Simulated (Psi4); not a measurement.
**CH2NOSi (SMILES O=C=N[SiH2]) at UHSE06/6-311+G(d,p)**

Aim: the vertical doublet–quartet gap of CH2NOSi at UHSE06/6-311+G**, from 2 runs. The job is set up through a Python script.

Program for the calculation: Psi4 1.11.

1 further run of the same task is left out (set aside as unsound or not needed).

### Step 1. The structure to begin with

CH2NOSi has 6 atoms, charge 0, and is taken as a doublet. SMILES: `O=C=N[SiH2]`. Geometry: relaxed at PBE0-D4/def2-TZVP.

Bond lengths: O1–C2 1.164 Å, C2–N3 1.195 Å, N3–Si4 1.706 Å, Si4–H5 1.486 Å, Si4–H6 1.486 Å. Angles: O1–C2–N3 178.3°, C2–N3–Si4 162.2°, N3–Si4–H5 108.6°, N3–Si4–H6 108.6°, H5–Si4–H6 111.4°.

### Step 2. Energy and gradient at UHSE06/6-311+G(d,p)

Input file ch2nosi.xyz:

```xyz
6
CH2NOSi
O      1.089700    -2.025700     1.610400
C      0.648500    -1.177800     0.945400
N      0.216300    -0.284900     0.279200
Si    -0.683300     0.591600    -0.875300
H      0.261300     1.214200    -1.839100
H     -1.490500     1.618700    -0.166800
```

Input file job.py:

```python
import psi4

psi4.set_memory(1600000000)
psi4.set_num_threads(1)
psi4.set_output_file('run.log', False)

with open('ch2nosi.xyz') as f:
    atoms = ''.join(f.readlines()[2:])
mol = psi4.geometry('0 2\n' + atoms + 'symmetry c1\nno_reorient\nno_com')

psi4.set_options({
    'basis': '6-311+G**',
    'reference': 'uks',
    'puream': True,
    'e_convergence': 1e-09,
    'd_convergence': 1e-08,
    'scf_type': 'pk',
    'dft_radial_points': 99,
    'dft_spherical_points': 590,
    'maxiter': 200,
})

energy_value = psi4.gradient('hse06')
print('gradient / Eh bohr^-1')
print(energy_value.np.round(6))
```

On the command line:

```bash
$ python job.py
```

run.log:

```text
[...]
  Running in c1 symmetry.
[...]
  Nuclear repulsion =  130.138313311121237
[...]
  Multiplicity = 2
[...]
  Nalpha       = 19
  Nbeta        = 18
[...]
    Number of basis functions: 108
[...]
   @UKS iter   1:  -458.26963581113580   -2.80064e-01   7.72542e-03 ADIIS/DIIS
[...]
   @UKS iter  15:  -458.53704533414179   -2.95586e-12   2.68399e-09 DIIS
[...]
   @S^2 Observed:                7.521486572E-01
[...]
    Orbital Energies [Eh]
    ---------------------
    Alpha Occupied:
       1A    -66.275571     2A    -19.244758     3A    -14.395920
       4A    -10.354231     5A     -5.354274     6A     -3.691879
       7A     -3.688067     8A     -3.685322     9A     -1.135343
      10A     -0.963753    11A     -0.642415    12A     -0.521284
      13A     -0.482790    14A     -0.479690    15A     -0.462407
      16A     -0.383110    17A     -0.344230    18A     -0.310520
      19A     -0.222777
    Alpha Virtual:
      20A     -0.025746    21A     -0.005894    22A      0.005446
      23A      0.012618    24A      0.025193    25A      0.029214
[...]
  @UKS Final Energy:  -458.53704533414179
   => Energetics <=
    Nuclear Repulsion Energy =            130.1383133111212373
    One-Electron Energy =                -889.0023776139607889
    Two-Electron Energy =                 332.9339853560436495
    DFT Exchange-Correlation Energy =     -32.6069663873459064
    Empirical Dispersion Energy =           0.0000000000000000
    VV10 Nonlocal Energy =                  0.0000000000000000
    Total Energy =                       -458.5370453341417942
[...]
 Multipole Moments:
 ------------------------------------------------------------------------------------
     Multipole            Electronic (a.u.)      Nuclear  (a.u.)        Total (a.u.)
 ------------------------------------------------------------------------------------
 L = 1.  Multiply by 2.5417464519 to convert [e a0] to [Debye]
 Dipole X            :         -6.6896209            6.2876857           -0.4019351
 Dipole Y            :         27.1999674          -26.7422703            0.4576971
 Dipole Z            :        -12.3419135           11.8105993           -0.5313142
 Magnitude           :                                                    0.8082903
[...]
  -Total Gradient:
     Atom            X                  Y                   Z
    ------   -----------------  -----------------  -----------------
       1       -0.001159116328     0.002402319259    -0.001794269760
       2       -0.000923950211     0.000133008899    -0.000996200319
       3       -0.000744649107     0.001217262628    -0.001074795437
       4        0.002609847342    -0.003158636058     0.003534352809
       5       -0.000456750308    -0.000151302933     0.000704459448
       6        0.000674892068    -0.000430428998    -0.000376011647
[...]
```

On the terminal:

```text
gradient / Eh bohr^-1
[[-0.001159  0.002402 -0.001794]
 [-0.000924  0.000133 -0.000996]
 [-0.000745  0.001217 -0.001075]
 [ 0.00261  -0.003159  0.003534]
 [-0.000457 -0.000151  0.000704]
 [ 0.000675 -0.00043  -0.000376]]
```

Run time: 84 s. Hardware: 1 thread of Intel Xeon Platinum 8223CL at 3.00GHz (Skylake/Cascade Lake), shared host; peak memory 0.72 GiB.

### Step 3. The quartet: a single-point energy at UHSE06/6-311+G(d,p)

Input file run.py:

```python
import psi4

psi4.set_memory(1600000000)
psi4.set_num_threads(1)
psi4.core.set_output_file('run.log', False)

mol = psi4.geometry("""
0 4
O      1.089700    -2.025700     1.610400
C      0.648500    -1.177800     0.945400
N      0.216300    -0.284900     0.279200
Si    -0.683300     0.591600    -0.875300
H      0.261300     1.214200    -1.839100
H     -1.490500     1.618700    -0.166800
units angstrom
symmetry c1
no_reorient
no_com
""")

options = {'basis': '6-311+G**', 'reference': 'uks', 'puream': True, 'e_convergence': 1e-09, 'd_convergence': 1e-08, 'scf_type': 'pk', 'dft_radial_points': 99, 'dft_spherical_points': 590, 'maxiter': 200}
psi4.set_options(options)

energy_value, wavefunction = psi4.energy('hse06', molecule=mol, return_wfn=True)
psi4.oeprop(wavefunction, 'QUADRUPOLE', 'WIBERG_LOWDIN_INDICES', 'MAYER_INDICES', title='HSE06')
print(f'total energy {energy_value:.8f} hartree = {energy_value * 27.211386:.5f} eV')
for k, v in sorted(psi4.core.scalar_variables().items()):
    print(f'{k:45s} {v:18.10f}')
```

On the command line:

```bash
$ python run.py
```

run.log:

```text
[...]
  Running in c1 symmetry.
[...]
  Nuclear repulsion =  130.138313311121237
[...]
  Multiplicity = 4
[...]
  Nalpha       = 20
  Nbeta        = 17
[...]
    Number of basis functions: 108
[...]
   @UKS iter   1:  -457.75404474113247    2.35527e-01   9.18547e-03 DIIS/ADIIS
[...]
   @UKS iter  22:  -458.29019828685892   -1.02943e-10   8.15262e-09 DIIS
[...]
   @S^2 Observed:                3.757559283E+00
[...]
    Orbital Energies [Eh]
    ---------------------
    Alpha Occupied:
       1A    -66.274133     2A    -19.264911     3A    -14.450864
       4A    -10.288011     5A     -5.353083     6A     -3.690796
       7A     -3.686978     8A     -3.684091     9A     -1.147536
      10A     -0.998564    11A     -0.663996    12A     -0.534866
      13A     -0.523941    14A     -0.488906    15A     -0.476447
      16A     -0.419482    17A     -0.367660    18A     -0.359907
      19A     -0.228271    20A     -0.063217
    Alpha Virtual:
      21A     -0.032381    22A     -0.009343    23A      0.009646
      24A      0.018335    25A      0.025348    26A      0.040017
[...]
  @UKS Final Energy:  -458.29019828685892
   => Energetics <=
    Nuclear Repulsion Energy =            130.1383133111212373
    One-Electron Energy =                -888.6340443514097842
    Two-Electron Energy =                 332.8246635255010233
    DFT Exchange-Correlation Energy =     -32.6191307720714150
    Empirical Dispersion Energy =           0.0000000000000000
    VV10 Nonlocal Energy =                  0.0000000000000000
    Total Energy =                       -458.2901982868589243
[...]
 Multipole Moments:
 ------------------------------------------------------------------------------------
     Multipole            Electronic (a.u.)      Nuclear  (a.u.)        Total (a.u.)
 ------------------------------------------------------------------------------------
 L = 1.  Multiply by 2.5417464519 to convert [e a0] to [Debye]
 Dipole X            :         -6.6504294            6.2876857           -0.3627437
 Dipole Y            :         27.2249485          -26.7422703            0.4826782
 Dipole Z            :        -12.3056672           11.8105993           -0.4950679
 Magnitude           :                                                    0.7808031
 L = 2.  Multiply by 1.3450342976 to convert [e a0^2] to [Debye ang]
 Quadrupole XX       :        -98.8637183           75.6238487          -23.2398696
 Quadrupole XY       :        109.7713215         -108.6610571            1.1102645
[...]
```

The script printed:

```text
total energy -458.29019829 hartree = -12470.71149 eV
CURRENT ENERGY                                   -458.2901982869
CURRENT REFERENCE ENERGY                         -458.2901982869
DD SOLVATION ENERGY                                 0.0000000000
DFT FUNCTIONAL TOTAL ENERGY                      -458.2901982869
DFT TOTAL ENERGY                                 -458.2901982869
DFT VV10 ENERGY                                     0.0000000000
DFT XC ENERGY                                     -32.6191307721
GRID ELECTRONS ALPHA                               19.9999999896
GRID ELECTRONS BETA                                16.9999999723
GRID ELECTRONS TOTAL                               36.9999999619
NUCLEAR REPULSION ENERGY                          130.1383133111
ONE-ELECTRON ENERGY                              -888.6340443514
PCM POLARIZATION ENERGY                             0.0000000000
PE ENERGY                                           0.0000000000
SCF ITERATION ENERGY                             -458.2901982869
SCF ITERATIONS                                     22.0000000000
SCF TOTAL ENERGY                                 -458.2901982869
TWO-ELECTRON ENERGY                               332.8246635255
XC GRID RADIAL POINTS                              99.0000000000
XC GRID SPHERICAL POINTS                          590.0000000000
XC GRID TOTAL POINTS                           338697.0000000000
```

It took 96 s on 1 thread of Intel Xeon Platinum 8223CL at 3.00GHz (Skylake/Cascade Lake), shared host; peak memory 0.72 GiB.

### Step 4. Outcome

At UHSE06/6-311+G**:

| quantity | value |
| --- | --- |
| doublet: total energy | -458.53705 Eh |
| doublet: dipole moment | 2.05 D |
| doublet: HOMO energy (highest over α and β) | -6.06 eV |
| doublet: LUMO energy (lowest over α and β) | -3.26 eV |
| doublet: ⟨S²⟩ | 0.752 |
| doublet: largest force on an atom | 0.278 eV/Å |
| quartet: total energy | -458.29020 Eh |
| quartet: dipole moment | 1.98 D |
| quartet: HOMO energy (highest over α and β) | -1.72 eV |
| quartet: ⟨S²⟩ | 3.758 |
| vertical energy of the quartet above the doublet | 6.717 eV |

**Reading.** At this shape the quartet lies 6.72 eV (155 kcal/mol) above the doublet. The largest force (doublet) is 0.28 eV/Å: the shape isn't a stationary point for this species at this level.
